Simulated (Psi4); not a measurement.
# PBE0/def2-SV(P) (sweep point 1) run of AlHOF2 (SMILES [OH][Al]([F])[F])

What is the vertical ionisation energy of AlHOF2 at PBE0/def2-SV(P) (sweep point 1)? Input form: a Python script.

The results are computed with Psi4 1.11.

### 1 The structure to begin with

AlHOF2 has 5 atoms, charge 0, and is taken as a singlet. As SMILES, `[OH][Al]([F])[F]`. Geometry: relaxed at PBE0-D4/def2-TZVP.

Bond lengths: O1–Al2 1.674 Å, Al2–F3 1.633 Å, Al2–F4 1.638 Å, O1–H5 0.955 Å. Angles: O1–Al2–F3 119.1°, O1–Al2–F4 122.4°, F3–Al2–F4 118.6°, Al2–O1–H5 123.7°.

### 2 The energy at PBE0/def2-SV(P) (sweep point 1)

Input file run.py:

```python
import psi4

psi4.set_memory(1600000000)
psi4.set_num_threads(1)
psi4.core.set_output_file('psi4.out', False)

molecule = psi4.geometry("""
0 1
O      0.004500     1.227000     0.002400
Al     0.185700    -0.435200     0.092100
F      1.487400    -1.050600     0.862600
F     -0.897900    -1.471800    -0.566700
H     -0.729900     1.657100    -0.431800
symmetry c1
""")

psi4.set_options({
    'basis': 'def2-SV(P)',
    'puream': True,
    'scf_type': 'pk',
    'dft_radial_points': 99,
    'dft_spherical_points': 590,
})

e_tot = psi4.energy('PBE0', molecule=molecule)
print('E =', round(e_tot, 9))
```

The run is started by

```
$ python run.py
```

psi4.out:

```text
[...]
  Running in c1 symmetry.
[...]
  Nuclear repulsion =  160.477498767309982
[...]
  Multiplicity = 1
[...]
  Nalpha       = 20
  Nbeta        = 20
[...]
    Number of basis functions: 62
[...]
   @RKS iter   1:  -517.17140275761722   -6.12710e-01   1.42646e-02 DIIS/ADIIS
[...]
   @RKS iter   9:  -517.44953952216781   -3.15936e-09   9.92978e-08 DIIS
[...]
    Orbital Energies [Eh]
    ---------------------
    Doubly Occupied:
       1A    -56.192740     2A    -24.743040     3A    -24.739376
       4A    -19.210238     5A     -4.226843     6A     -2.763269
       7A     -2.758842     8A     -2.757394     9A     -1.164179
      10A     -1.154858    11A     -1.007438    12A     -0.543464
      13A     -0.485097    14A     -0.458369    15A     -0.437413
      16A     -0.434692    17A     -0.420551    18A     -0.413879
      19A     -0.368010    20A     -0.354730
[...]
  @RKS Final Energy:  -517.44953952216781
   => Energetics <=
    Nuclear Repulsion Energy =            160.4774987673099815
    One-Electron Energy =               -1040.5587656594332202
    Two-Electron Energy =                 399.2409957057082011
    DFT Exchange-Correlation Energy =     -36.6092683357527449
    Empirical Dispersion Energy =           0.0000000000000000
    VV10 Nonlocal Energy =                  0.0000000000000000
    Total Energy =                       -517.4495395221678109
[...]
 Multipole Moments:
 ------------------------------------------------------------------------------------
     Multipole            Electronic (a.u.)      Nuclear  (a.u.)        Total (a.u.)
 ------------------------------------------------------------------------------------
 L = 1.  Multiply by 2.5417464519 to convert [e a0] to [Debye]
 Dipole X            :          0.4913486           -1.0575995           -0.5662510
 Dipole Y            :         -2.9410754            3.4664567            0.5253813
 Dipole Z            :          0.2608753           -0.5933049           -0.3324296
 Magnitude           :                                                    0.8409370
[...]
```

The script printed:

```text
E = -517.449539522
```

Wall time 4.8 s (1 thread of AMD EPYC 9R45 (Zen 5), shared host); peak memory 0.61 GiB.

### 3 The doublet cation, same level

Input file run.py:

```python
import psi4

psi4.set_memory(1600000000)
psi4.set_num_threads(1)
psi4.set_output_file('psi4.out', False)

m = psi4.geometry("""
1 2
O      0.004500     1.227000     0.002400
Al     0.185700    -0.435200     0.092100
F      1.487400    -1.050600     0.862600
F     -0.897900    -1.471800    -0.566700
H     -0.729900     1.657100    -0.431800
units angstrom
symmetry c1
""")

options = {'basis': 'def2-SV(P)', 'reference': 'uks', 'puream': True, 'scf_type': 'pk', 'dft_radial_points': 99, 'dft_spherical_points': 590, 'maxiter': 150}
psi4.set_options(options)

energy_value = psi4.energy("PBE0")
print('E =', round(energy_value, 9))
```

The run is started by

```
$ python run.py
```

psi4.out:

```text
[...]
  Running in c1 symmetry.
[...]
  Nuclear repulsion =  160.477498767309982
[...]
  Multiplicity = 2
[...]
  Nalpha       = 20
  Nbeta        = 19
[...]
    Number of basis functions: 62
[...]
   @UKS iter   1:  -516.83837242797745   -2.79680e-01   9.86537e-03 ADIIS/DIIS
[...]
   @UKS iter  13:  -516.98005264972528   -1.29586e-08   2.15278e-07 DIIS
[...]
   @S^2 Observed:                7.554514121E-01
[...]
    Orbital Energies [Eh]
    ---------------------
    Alpha Occupied:
       1A    -56.486656     2A    -24.990811     3A    -24.983486
       4A    -19.665844     5A     -4.519557     6A     -3.055040
       7A     -3.052458     8A     -3.049724     9A     -1.451402
      10A     -1.405452    11A     -1.394670    12A     -0.942478
      13A     -0.836936    14A     -0.789765    15A     -0.720062
      16A     -0.691351    17A     -0.676734    18A     -0.667746
      19A     -0.660627    20A     -0.645855
    Alpha Virtual:
      21A     -0.280071    22A     -0.224253    23A     -0.178815
      24A     -0.121909    25A     -0.066573    26A     -0.020831
[...]
  @UKS Final Energy:  -516.98005264972528
   => Energetics <=
    Nuclear Repulsion Energy =            160.4774987673099815
    One-Electron Energy =               -1028.7706138112466761
    Two-Electron Energy =                 387.6146952639527967
    DFT Exchange-Correlation Energy =     -36.3016328697413471
    Empirical Dispersion Energy =           0.0000000000000000
    VV10 Nonlocal Energy =                  0.0000000000000000
    Total Energy =                       -516.9800526497252804
[...]
 Multipole Moments:
 ------------------------------------------------------------------------------------
     Multipole            Electronic (a.u.)      Nuclear  (a.u.)        Total (a.u.)
 ------------------------------------------------------------------------------------
 L = 1.  Multiply by 2.5417464519 to convert [e a0] to [Debye]
 Dipole X            :          0.2186634           -1.0575995           -0.8389362
 Dipole Y            :         -1.0632140            3.4664567            2.4032427
 Dipole Z            :          0.1187743           -0.5933049           -0.4745306
 Magnitude           :                                                    2.5893182
[...]
```

On the terminal:

```text
E = -516.98005265
```

It took 8.7 s on 1 thread of AMD EPYC 9R45 (Zen 5), shared host; peak memory 0.61 GiB.

### 4 Summary of results

Level: PBE0/def2-SV(P) (sweep point 1).

| quantity | value |
| --- | --- |
| singlet AlHOF2: total energy | -517.44954 Eh |
| singlet AlHOF2: dipole moment | 2.14 D |
| singlet AlHOF2: HOMO energy | -9.65 eV |
| singlet AlHOF2: LUMO energy | -0.85 eV |
| singlet AlHOF2: HOMO–LUMO gap | 8.81 eV |
| doublet cation: total energy | -516.98005 Eh |
| doublet cation: HOMO energy (highest over α and β) | -17.37 eV |
| doublet cation: LUMO energy (lowest over α and β) | -15.75 eV |
| doublet cation: ⟨S²⟩ | 0.755 |
| vertical ionisation energy (to the doublet cation) | 12.775 eV |

**Reading.** Removing an electron at fixed nuclei costs 12.78 eV (1233 kJ/mol). −ε(HOMO) before ionisation, 9.65 eV, is 3.12 eV below this ionisation energy.
